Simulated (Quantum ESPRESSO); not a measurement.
MoSe:

```
Mo Se
1.0
     3.50023    0.00000    0.00000
     0.00000    3.50023    0.00000
     0.00000    0.00000    3.50023
Mo Se
1 1
Direct
  0.00000 0.00000 0.00000
  0.50000 0.50000 0.50000
```

The cell was built by a generator and needn't be a form met in nature.

Base run:

* Program: Quantum ESPRESSO 7.5
* Functional: LDA
* Potentials or basis: SSSP 1.3 efficiency PBE
* Cutoff: 816 eV
* Density cutoff: 5987 eV
* k mesh: 8 × 8 × 8
* Occupations: fermi-dirac, width 0.05 eV
* Spin: no spin polarisation

Its results: band gap on the k mesh none (metal or under the smearing width); pressure -32.2 GPa.

Problem. The run is repeated on the same cell with these changes: hubbard terms from none to Mo d U = 6 eV. What comes out?

Solution. Band gap on the k mesh none (metal or under the smearing width); pressure -26.0 GPa.

Caveats: the potentials were made for another functional, which shifts forces and pressure; the pressure on the cell as given is tens of GPa (some runs); U without spin polarisation on a metal has little footing (some runs).

Wall time of the runs with 2 atoms in the input: LDA single point, 17 s; LDA+U single point, 47 s. They ran on one thread of Arm Neoverse V2. The times give a sense of scale, and aren't a controlled comparison. The hosts were shared, so the times are rough.
